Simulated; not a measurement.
# CsBH3: what a guessed cell relaxes into

Aim: relax a trial structure of CsBH3 and see where it ends.

Program: an electronic-structure code. Level of theory: DFT PBE, scalar-relativistic, plane waves, PAW. These are calculated values, not measurements.

## (1) The structure to begin with

It takes space group Pm-3m (No. 221, cubic). Conventional cell: a = 4.085 Å, b = 4.085 Å, c = 4.085 Å, α = 90.00°, β = 90.00°, γ = 90.00°. Cs (site symmetry m-3m) is surrounded by 12 H at 2.89 Å. Around B (site symmetry m-3m) lie 6 H at 2.04 Å. Around H (site symmetry 4/mmm) lie 2 B at 2.04 Å and 4 Cs at 2.89 Å and 8 H at 2.89 Å.

Structure file:

```cif
data_structure
_symmetry_space_group_name_H-M 'Pm-3m'
_symmetry_Int_Tables_number 221
_cell_length_a 4.0853
_cell_length_b 4.0853
_cell_length_c 4.0853
_cell_angle_alpha 90.000
_cell_angle_beta 90.000
_cell_angle_gamma 90.000
_cell_volume 68.18
loop_
_atom_site_label
_atom_site_type_symbol
_atom_site_symmetry_multiplicity
_atom_site_Wyckoff_symbol
_atom_site_fract_x
_atom_site_fract_y
_atom_site_fract_z
_atom_site_occupancy
Cs1 Cs 1 b 0.50000 0.50000 0.50000 1
B1 B 1 a 0.00000 0.00000 0.00000 1
H1 H 3 d 0.50000 0.00000 0.00000 1
```

The cell is invented: perovskite family, tilts a0a0a0 (Pm-3m, No. 221). Its size is a rough estimate.

## (2) The guess as it stands, on a coarse mesh

Input file input.yaml:

```yaml
crystal:
  lattice:
    - [4.08526207, 0.0, 0.0]
    - [0.0, 4.08526207, 0.0]
    - [0.0, 0.0, 4.08526207]
  atoms:
    - { symbol: Cs, position: [0.5, 0.5, 0.5] }
    - { symbol: B, position: [0.0, 0.0, 0.0] }
    - { symbol: H, position: [0.5, 0.0, 0.0] }
    - { symbol: H, position: [0.0, 0.5, 0.0] }
    - { symbol: H, position: [0.0, 0.0, 0.5] }
basis:
  ecutwfc: 420
kpoints:
  mp_grid: { grid: [4, 4, 4] }
hamiltonian:
  xc: pbe
scf:
  occupations: { method: gaussian, width: 0.1 }
  lower_state_search: "off"
output:
  forces: true
  stress: true
  eigenvalues: true
```

Run with:

```sh
$ dft run input.yaml --threads 1 --pin off --max-ram 2048MiB --backend cpu --events-out ev --progress --plain --runs-dir out
```

Log:

```text
[... 35 lines left out ...]
SCF 1 converged in 7 iterations: F = -5870.259967 eV  dr2 = 5.94e-9
SCF converged after 7 iterations
Free energy (F): -5870.259967 eV
Harris-Foulkes:  -5870.259967 eV  (|F-HF|=4.24e-9)
Internal energy: -5870.249949 eV  (E = F + TS)
E sigma→0 (E₀):  -5870.254958 eV
Entropy (-TS):   -0.010018 eV (-2.004 meV/atom)
Fermi energy:    5.583280 eV
--- Per-component energies (eV) ---
  E_band       = -41.437997
  E_kinetic    = 213.955635
  E_local      = -217.327911  (includes V_loc(G=0)·N_el)
  E_nonlocal   = 47.372142
  E_hartree    = 65.731210
  E_xc         = -227.983113
  E_vxc        = -192.514348  (∫ρ·V_xc dr)
  E_paw        = -5145.995182  (= ΣΔE_a)
  E_vpaw       = -24.383191  (= ΣTr[D̂ρ^β])
  E_aug_tail   = -0.002861  (compensation charges beyond the density's cutoff)
  E_ewald      = -605.999868
  E_smearing   = -0.010018  (= −TS)
  E_closure    = -0.000000  (closes the sum)
  Σ components = -5870.259967   (vs F -5870.259967, Δ=0.00e0)
--- Forces (eV/Å), atoms counted from 1 ---
  atom   1  Cs     0.00000000     0.00000000     0.00000000
  atom   2  B     -0.00000000     0.00000000     0.00000000
  atom   3  H      0.00000000    -0.00000000     0.00000000
  atom   4  H      0.00000000    -0.00000000    -0.00000000
  atom   5  H      0.00000000     0.00000000    -0.00000000
  max |Σ_I F_I| component: 6.09e-30 eV/Å
--- Stress (GPa, compression-positive) ---
       -7.298606       0.000000       0.000000
       -0.000000      -7.298606      -0.000000
        0.000000       0.000000      -7.298606
  P = ⅓ Tr σ = -7.2986 GPa (-72.986 kbar)
--- Band table (eV; the first three rows and the last of 10) ---
  k-point 0: bands = ["-16.1339", "-2.8167", "-2.6597", "-2.6597", "-2.6597", "3.3671", "3.3671", "6.0609", "6.0609", "6.0609", "7.8397", "11.4210", "11.4210"]
  k-point 1: bands = ["-16.0833", "-4.0332", "-2.5824", "-2.5824", "-1.4784", "2.2557", "3.6079", "5.8349", "5.8349", "6.6118", "9.4900", "9.9262", "12.4979"]
  k-point 2: bands = ["-16.0313", "-4.6333", "-2.5016", "-2.5016", "-0.3958", "0.7532", "3.9014", "5.5925", "5.5925", "7.5740", "8.8541", "11.0965", "12.6050"]
  k-point 9: bands = ["-15.8603", "-3.3140", "-3.3140", "-3.3140", "0.0339", "0.7663", "0.7663", "0.7663", "11.4806", "11.4806", "11.4806", "12.9247", "12.9247"]
```

It took 1 s on 1 thread of Arm Neoverse V1, shared host; peak memory 0.29 GiB.

Read-out: pressure -7.3 GPa, largest force 0.00 eV/Å, gap on this mesh none (metal). A cheap, loose relaxation comes first.

## (3) Coarse relaxation

input.yaml: that of step 2 with these lines changed.

```diff
@@ -24 +24,6 @@
   eigenvalues: true
+relax:
+  adjacent_minimum: "off"
+  f_tol: 0.04
+  max_steps: 70
+  cell: { stress_tol: 0.4 }
```

Run with:

```sh
$ dft run input.yaml --threads 1 --pin off --max-ram 2048MiB --backend cpu --events-out ev --progress --plain --runs-dir out
```

Log:

```text
Warning: RAYON_NUM_THREADS=1 ignored (pool sized by the plan → 1); use --threads N
Engine: dft, aarch64-unknown-linux-gnu
Pseudopotentials: kind: paw
Pseudopotential: Cs, paw, valence charge 9, recommended cutoff 420 eV (normal), Cs.paw
Pseudopotential: B, paw, valence charge 3, recommended cutoff 420 eV (normal), B.paw
Pseudopotential: H, paw, valence charge 1, recommended cutoff 420 eV (normal), H.paw
Functional definition: PBE
  parameter kappa = 0.804
  parameter beta = 0.06672455060314922
  exchange = pbe_x(kappa = kappa, mu = beta*pi^2/3)
  correlation = pbe_c(beta = beta)
Crystal: 5 atoms, lattice volume = 68.180 Å³
Basis set: ecut = 420 eV, 1357 PW (Γ), exchange–correlation on 60×60×60 points (8 copies of the dense FFT grid, shifted against one another)
Bands: 13, of which v1, the nominal top of the filled ones, is band 8 counted from 1 (7 counted from 0)
Symmetry: 48 space group operations
Space group: Pm-3m (ITA 221), of the structure as read, at distance tolerance 4.1e-5 Å
k-points: 10 of 64
Non-local potential: Cs, projectors of the file, l = 0: 3, l = 1: 2, l = 2: 2, l = 3: 2
Non-local potential: B, projectors of the file, l = 0: 2, l = 1: 2, l = 2: 1
Non-local potential: H, projectors of the file, l = 0: 2, l = 1: 1
PAW form: soft (Blöchl's): semilocal exchange-correlation on the pseudo side does not see the compensation charge
PAW one-centre angular grid: Cs, 194 points (default); XC on 64 Gauss nodes
PAW one-centre angular grid: B, 110 points (default); XC on 64 Gauss nodes
PAW one-centre angular grid: H, 110 points (default); XC on 64 Gauss nodes
Initial density: superposition of atomic densities (neutral atoms: chi_scale 0, normalization atom), corrected by the library's trained network
Initial wavefunctions: pseudopotential atomic-orbital guess
Functional: x = pbe(κ = 0.804, μ = 0.2195149727645171), c = pbe(β = 0.06672455060314922)
SCF iter   1: F=—  HF=-5870.262461 eV  |F-HF|=—  |Δ(HF+E_count)|=         —  Δρ=2.91e-3  dr2=1.29e-2  ethr=1.77e-3  ⟨swp⟩=5.8  Hψ=790  notcnv=0
preconditioner: auto → none  [metal: Δε(μ)=0.138 eV  Ē_g=9.910 eV  σ=0.100 eV  W_gap=0.48  n_scr=6 (ndim 8)  ℏωp=16.2 eV  f_vac=0.000  D(μ)=1.92/eV (n_scr^D=18)  sad-step TF]
SCF iter   2: F=—  HF=-5870.261536 eV  |F-HF|=—  |Δ(HF+E_count)|=   9.25e-4  Δρ=2.04e-3  dr2=6.37e-3  ethr=8.61e-5  ⟨swp⟩=1.0  Hψ=210  notcnv=0
SCF iter   3: F=—  HF=-5870.260287 eV  |F-HF|=—  |Δ(HF+E_count)|=   1.25e-3  Δρ=1.04e-3  dr2=1.40e-3  ethr=4.25e-5  ⟨swp⟩=1.9  Hψ=147  notcnv=0
SCF iter   4: F=—  HF=-5870.259990 eV  |F-HF|=—  |Δ(HF+E_count)|=   2.97e-4  Δρ=5.34e-4  dr2=3.13e-4  ethr=9.31e-6  ⟨swp⟩=1.3  Hψ=129  notcnv=0
SCF iter   5: F=—  HF=-5870.259960 eV  |F-HF|=—  |Δ(HF+E_count)|=   3.02e-5  Δρ=4.48e-5  dr2=1.08e-6  ethr=2.09e-6  ⟨swp⟩=1.9  Hψ=142  notcnv=0
SCF iter   6: F=—  HF=-5870.259967 eV  |F-HF|=—  |Δ(HF+E_count)|=   6.56e-6  Δρ=1.24e-5  dr2=2.06e-7  ethr=7.21e-9  ⟨swp⟩=2.1  Hψ=202  notcnv=0
SCF iter   7: F=-5870.259967 eV  HF=-5870.259967 eV  |F-HF|=4.24e-9  |Δ(HF+E_count)|=   4.69e-8  Δρ=2.15e-6  dr2=5.94e-9  ethr=6.67e-10  ⟨swp⟩=6.1  Hψ=509  notcnv=0
SCF 1 converged in 7 iterations: F = -5870.259967 eV  dr2 = 5.94e-9
relax step   1: F+E_penalty+E_count = -5870.25996656 eV  Δ(F+E_penalty+E_count) = +0.000e0 eV  max|allowed force component| = 3.256e-30 eV/Å  Δτ_max = 0.0000 Å  P = -7.299 GPa  Ω = 68.180 Å³  (7 SCF iters, dr2 threshold 1.00e-7 eV, accepted)
Crystal: 5 atoms, lattice volume = 58.687 Å³
Basis set: ecut = 420 eV, 1189 PW (Γ), exchange–correlation on 60×60×60 points (8 copies of the dense FFT grid, shifted against one another)
Initial density: handed on by an earlier stage of this run
Initial wavefunctions: those handed on with the density
iter 1 solved again at ethr=1.38e-4 eV; its pass at ethr=3.10e-3 eV (dr2=2.07e-2 eV) is discarded
SCF iter   1: F=—  HF=-5870.628071 eV  |F-HF|=—  |Δ(HF+E_count)|=         —  Δρ=4.47e-3  dr2=2.03e-2  ethr=1.38e-4  ⟨swp⟩=1.0  Hψ=977  notcnv=0
preconditioner: auto → none  [insulator: Δε(μ)=0.299 eV  Ē_g=10.477 eV  σ=0.100 eV  W_gap=0.83  n_scr=6 (ndim 8)  ℏωp=17.5 eV  f_vac=0.000  D(μ)=0.68/eV (n_scr^D=0)  ε∞_Penn≈3.8]
SCF iter   2: F=—  HF=-5870.620102 eV  |F-HF|=—  |Δ(HF+E_count)|=   7.97e-3  Δρ=1.82e-3  dr2=1.71e-3  ethr=1.36e-4  ⟨swp⟩=2.5  Hψ=213  notcnv=0
SCF iter   3: F=—  HF=-5870.619774 eV  |F-HF|=—  |Δ(HF+E_count)|=   3.28e-4  Δρ=4.49e-4  dr2=1.59e-4  ethr=1.14e-5  ⟨swp⟩=1.8  Hψ=180  notcnv=0
SCF iter   4: F=—  HF=-5870.619768 eV  |F-HF|=—  |Δ(HF+E_count)|=   5.95e-6  Δρ=1.46e-4  dr2=8.95e-6  ethr=1.06e-6  ⟨swp⟩=2.3  Hψ=174  notcnv=0
SCF iter   5: F=-5870.619774 eV  HF=-5870.619774 eV  |F-HF|=3.20e-7  |Δ(HF+E_count)|=   5.50e-6  Δρ=3.30e-5  dr2=2.99e-7  ethr=3.33e-9  ⟨swp⟩=5.1  Hψ=715  notcnv=0
SCF 2 converged in 5 iterations: F = -5870.619774 eV  dr2 = 2.99e-7
relax step   2: F+E_penalty+E_count = -5870.61977403 eV  Δ(F+E_penalty+E_count) = -3.598e-1 eV  max|allowed force component| = 9.953e-30 eV/Å  Δτ_max = 0.0000 Å  P = -3.694 GPa  Ω = 58.687 Å³  energy of the carried Pulay correction = +6.541e-3 eV  (5 SCF iters, dr2 threshold 5.00e-7 eV, accepted)
Crystal: 5 atoms, lattice volume = 51.389 Å³
Basis set: ecut = 420 eV, 1021 PW (Γ), exchange–correlation on 60×60×60 points (8 copies of the dense FFT grid, shifted against one another)
iter 1 solved again at ethr=1.94e-4 eV; its pass at ethr=3.10e-3 eV (dr2=2.91e-2 eV) is discarded
SCF iter   1: F=—  HF=-5870.664284 eV  |F-HF|=—  |Δ(HF+E_count)|=         —  Δρ=6.19e-3  dr2=2.90e-2  ethr=1.94e-4  ⟨swp⟩=1.0  Hψ=979  notcnv=0
preconditioner: auto → none  [insulator: Δε(μ)=0.355 eV  Ē_g=11.042 eV  σ=0.100 eV  W_gap=0.83  n_scr=6 (ndim 8)  ℏωp=18.7 eV  f_vac=0.000  D(μ)=0.66/eV (n_scr^D=0)  ε∞_Penn≈3.9]
SCF iter   2: F=—  HF=-5870.652659 eV  |F-HF|=—  |Δ(HF+E_count)|=   1.16e-2  Δρ=2.32e-3  dr2=2.26e-3  ethr=1.93e-4  ⟨swp⟩=2.5  Hψ=233  notcnv=0
SCF iter   3: F=—  HF=-5870.652050 eV  |F-HF|=—  |Δ(HF+E_count)|=   6.09e-4  Δρ=5.12e-4  dr2=1.66e-4  ethr=1.50e-5  ⟨swp⟩=1.5  Hψ=205  notcnv=0
SCF iter   4: F=—  HF=-5870.652021 eV  |F-HF|=—  |Δ(HF+E_count)|=   2.93e-5  Δρ=1.45e-4  dr2=7.76e-6  ethr=1.11e-6  ⟨swp⟩=2.1  Hψ=176  notcnv=0
SCF iter   5: F=-5870.652022 eV  HF=-5870.652022 eV  |F-HF|=2.32e-7  |Δ(HF+E_count)|=   1.68e-6  Δρ=3.52e-5  dr2=2.58e-7  ethr=3.33e-9  ⟨swp⟩=5.5  Hψ=736  notcnv=0
SCF 3 converged in 5 iterations: F = -5870.652022 eV  dr2 = 2.58e-7
relax step   3: F+E_penalty+E_count = -5870.65202241 eV  Δ(F+E_penalty+E_count) = -3.225e-2 eV  max|allowed force component| = 4.253e-30 eV/Å  Δτ_max = 0.0000 Å  P = +3.327 GPa  Ω = 51.389 Å³  energy of the carried Pulay correction = +1.228e-2 eV  (5 SCF iters, dr2 threshold 5.00e-7 eV, accepted)
Crystal: 5 atoms, lattice volume = 54.198 Å³
iter 1 solved again at ethr=3.86e-5 eV; its pass at ethr=3.10e-3 eV (dr2=5.79e-3 eV) is discarded
SCF iter   1: F=—  HF=-5870.680598 eV  |F-HF|=—  |Δ(HF+E_count)|=         —  Δρ=2.68e-3  dr2=6.03e-3  ethr=3.86e-5  ⟨swp⟩=2.0  Hψ=923  notcnv=0
preconditioner: auto → none  [insulator: Δε(μ)=0.345 eV  Ē_g=10.891 eV  σ=0.100 eV  W_gap=0.83  n_scr=6 (ndim 8)  ℏωp=18.2 eV  f_vac=0.000  D(μ)=0.66/eV (n_scr^D=0)  ε∞_Penn≈3.8]
SCF iter   2: F=—  HF=-5870.678151 eV  |F-HF|=—  |Δ(HF+E_count)|=   2.45e-3  Δρ=1.01e-3  dr2=4.69e-4  ethr=3.86e-5  ⟨swp⟩=2.3  Hψ=177  notcnv=0
SCF iter   3: F=—  HF=-5870.678031 eV  |F-HF|=—  |Δ(HF+E_count)|=   1.20e-4  Δρ=2.19e-4  dr2=3.60e-5  ethr=3.13e-6  ⟨swp⟩=2.3  Hψ=172  notcnv=0
SCF iter   4: F=—  HF=-5870.678023 eV  |F-HF|=—  |Δ(HF+E_count)|=   8.33e-6  Δρ=6.20e-5  dr2=1.56e-6  ethr=2.40e-7  ⟨swp⟩=2.3  Hψ=190  notcnv=0
SCF iter   5: F=-5870.678024 eV  HF=-5870.678023 eV  |F-HF|=4.57e-8  |Δ(HF+E_count)|=   4.10e-7  Δρ=1.47e-5  dr2=4.68e-8  ethr=3.33e-9  ⟨swp⟩=5.7  Hψ=697  notcnv=0
SCF 4 converged in 5 iterations: F = -5870.678024 eV  dr2 = 4.68e-8
relax step   4: F+E_penalty+E_count = -5870.67802353 eV  Δ(F+E_penalty+E_count) = -2.600e-2 eV  max|allowed force component| = 1.572e-30 eV/Å  Δτ_max = 0.0000 Å  P = +0.045 GPa  Ω = 54.198 Å³  energy of the carried Pulay correction = +9.989e-3 eV  (5 SCF iters, dr2 threshold 5.00e-7 eV, accepted)
Basis set: ecut = 420 eV, 1021 PW (Γ), exchange–correlation on 54×54×54 points (8 copies of the dense FFT grid, shifted against one another)
Initial wavefunctions: pseudopotential atomic-orbital guess (no wavefunctions were taken with the density)
iter 1 solved again at ethr=1.20e-6 eV; its pass at ethr=3.10e-3 eV (dr2=1.79e-4 eV) is discarded
SCF iter   1: F=—  HF=-5870.672900 eV  |F-HF|=—  |Δ(HF+E_count)|=         —  Δρ=3.65e-4  dr2=6.93e-6  ethr=1.20e-6  ⟨swp⟩=2.1  Hψ=1097  notcnv=0
preconditioner: auto → none  [insulator: Δε(μ)=0.340 eV  Ē_g=10.865 eV  σ=0.100 eV  W_gap=0.83  n_scr=6 (ndim 8)  ℏωp=18.2 eV  f_vac=0.000  D(μ)=0.66/eV (n_scr^D=0)  ε∞_Penn≈3.8]
SCF iter   2: F=—  HF=-5870.672953 eV  |F-HF|=—  |Δ(HF+E_count)|=   5.24e-5  Δρ=1.84e-4  dr2=1.60e-6  ethr=4.62e-8  ⟨swp⟩=2.1  Hψ=181  notcnv=0
SCF iter   3: F=—  HF=-5870.672971 eV  |F-HF|=—  |Δ(HF+E_count)|=   1.76e-5  Δρ=1.53e-5  dr2=8.44e-8  ethr=1.07e-8  ⟨swp⟩=2.0  Hψ=193  notcnv=0
SCF iter   4: F=-5870.672971 eV  HF=-5870.672971 eV  |F-HF|=2.23e-9  |Δ(HF+E_count)|=   4.13e-8  Δρ=2.62e-6  dr2=1.73e-9  ethr=2.13e-11  ⟨swp⟩=3.1  Hψ=502  notcnv=0
SCF 5 converged in 4 iterations: F = -5870.672971 eV  dr2 = 1.73e-9
relax step   5: F+E_penalty+E_count = -5870.67297061 eV  Δ(F+E_penalty+E_count) = +5.053e-3 eV  max|allowed force component| = 8.152e-31 eV/Å  Δτ_max = 0.0000 Å  P = -0.062 GPa  Ω = 54.198 Å³  stress off target by 6.25e-2 GPa  SCF on the basis re-selected at this cell (its energy is not comparable with the rows above)  (4 SCF iters)
basis re-selected at this cell: Δ(F+E_penalty+E_count) = +5.053e-3 eV, ΔP = -0.108 GPa vs the last step (what re-selecting the basis moved, of the pressure what is left beyond the Pulay correction that the steps carried, after the strain that the cell walked since its last selection, with what the two solves' SCF thresholds leave and, on support functions, any second-order correction that the steps lacked; it is no measure of the basis error at this ecutwfc). The dense FFT grid was sized anew with the basis: this SCF ran on 27×27×27 points, the steps before it on 30×30×30, so part of this shift can come from that change (see relax.cell in the input reference). This SCF's stress stands 6.25e-2 GPa from its target on what of the cell is left free (relax.cell.stress_tol is 4.00e-1 GPa) and its largest allowed force component is 8.15e-31 eV/Å (relax.f_tol is 4.00e-2 eV/Å): within both
SCF converged after 4 iterations
Free energy (F): -5870.672971 eV
Harris-Foulkes:  -5870.672971 eV  (|F-HF|=2.23e-9)
Internal energy: -5870.669650 eV  (E = F + TS)
E sigma→0 (E₀):  -5870.671310 eV
Entropy (-TS):   -0.003321 eV (-0.664 meV/atom)
Fermi energy:    7.763666 eV
--- Per-component energies (eV) ---
  E_band       = -10.642012
  E_kinetic    = 222.216033
  E_local      = -158.179187  (includes V_loc(G=0)·N_el)
  E_nonlocal   = 47.212511
  E_hartree    = 49.978914
  E_xc         = -231.476915
  E_vxc        = -197.262310  (∫ρ·V_xc dr)
  E_paw        = -5146.235800  (= ΣΔE_a)
  E_vpaw       = -24.583396  (= ΣTr[D̂ρ^β])
  E_aug_tail   = -0.003202  (compensation charges beyond the density's cutoff)
  E_ewald      = -654.182004
  E_smearing   = -0.003321  (= −TS)
  E_closure    = 0.000000  (closes the sum)
  Σ components = -5870.672971   (vs F -5870.672971, Δ=0.00e0)
--- Forces (eV/Å), atoms counted from 1 ---
  atom   1  Cs    -0.00000000     0.00000000     0.00000000
  atom   2  B      0.00000000     0.00000000    -0.00000000
  atom   3  H     -0.00000000     0.00000000     0.00000000
  atom   4  H      0.00000000     0.00000000    -0.00000000
  atom   5  H      0.00000000    -0.00000000    -0.00000000
  max |Σ_I F_I| component: 1.18e-30 eV/Å
--- Stress (GPa, compression-positive) ---
       -0.062488       0.000000       0.000000
        0.000000      -0.062488       0.000000
        0.000000       0.000000      -0.062488
  P = ⅓ Tr σ = -0.0625 GPa (-0.625 kbar)
--- Band table (eV; the first three rows and the last of 10) ---
  k-point 0: bands = ["-14.0029", "-1.3044", "-0.2469", "-0.2469", "-0.2469", "5.1835", "5.1835", "8.6045", "8.6045", "8.6045", "12.0592", "14.2992", "14.2992"]
  k-point 1: bands = ["-13.8815", "-2.6783", "-0.0925", "-0.0925", "0.7249", "4.4190", "5.5179", "8.1628", "8.1628", "9.5649", "12.2802", "13.2969", "15.5554"]
  k-point 2: bands = ["-13.7525", "-3.5625", "0.0753", "0.0753", "2.3493", "2.3626", "5.9502", "7.6953", "7.6953", "10.8789", "11.3697", "14.6548", "15.8508"]
  k-point 9: bands = ["-13.3571", "-1.3232", "-1.3232", "-1.3232", "2.0754", "2.0754", "2.0754", "2.2340", "15.3134", "15.3134", "15.3134", "16.9033", "16.9033"]
--- Relaxed structure (4 steps of the walk, 4 accepted, 1 SCFs on fresh bases) ---
  F+E_penalty+E_count = -5870.67297061 eV   max|allowed force component| = 8.152e-31 eV/Å   (the final SCF, on the basis selected at the relaxed cell)
  cell:  # Å, volume = 54.1978 Å³
    - [3.7843723289123044, 7.623472696532808e-34, -5.135813185032628e-34]
    - [-2.3191406413662964e-33, 3.7843723289123044, -2.5679065925163143e-34]
    - [-5.135813185032628e-34, -2.5679065925163143e-34, 3.7843723289123044]
  atoms:
    - { symbol: Cs, position: [0.5, 0.5, 0.5] }
    - { symbol: B, position: [-2.1116298201283298e-36, -1.5714454472780034e-36, 1.964306809275041e-37] }
    - { symbol: H, position: [0.5, -3.044675554306642e-36, 9.33045734406984e-37] }
    - { symbol: H, position: [-1.4732301069512102e-37, 0.5, -4.910767021266267e-38] }
    - { symbol: H, position: [1.8169837985378752e-36, 1.6205531175862582e-36, 0.5] }
```

Wall time 5 s (1 thread of Arm Neoverse V1, shared host); peak memory 0.3 GiB.

Step by step:

| step | E - E(step 1) (eV/cell) | largest force component (eV/Å) | pressure (GPa) | volume (Å³) |
| --- | --- | --- | --- | --- |
| 1 | 0.0000 | 0.0000 | -7.30 | 68.18 |
| 2 | -0.3598 | 0.0000 | -3.69 | 58.69 |
| 3 | -0.3921 | 0.0000 | 3.33 | 51.39 |
| 4 | -0.4181 | 0.0000 | 0.05 | 54.20 |
| 5 | -0.4130 | 0.0000 | -0.06 | 54.20 |

Step 1 is the start. Step 5 repeats the geometry before it on a plane-wave basis chosen anew for that cell, so its energy need not be comparable with the rows above.

|  | before | after | change |
| --- | --- | --- | --- |
| a (Å) | 4.085 | 3.784 | -7.4 % |
| b (Å) | 4.085 | 3.784 | -7.4 % |
| c (Å) | 4.085 | 3.784 | -7.4 % |
| volume (Å³/atom) | 13.64 | 10.84 | -20.5 % |
| shortest distance (Å) | 2.043 | 1.892 | -7.4 % |
| space group (0.01 Å) | Pm-3m | Pm-3m | same |

The run keeps the 48 symmetry operations of the start, so it could not have lowered the symmetry.

[end of part 1 of 2]
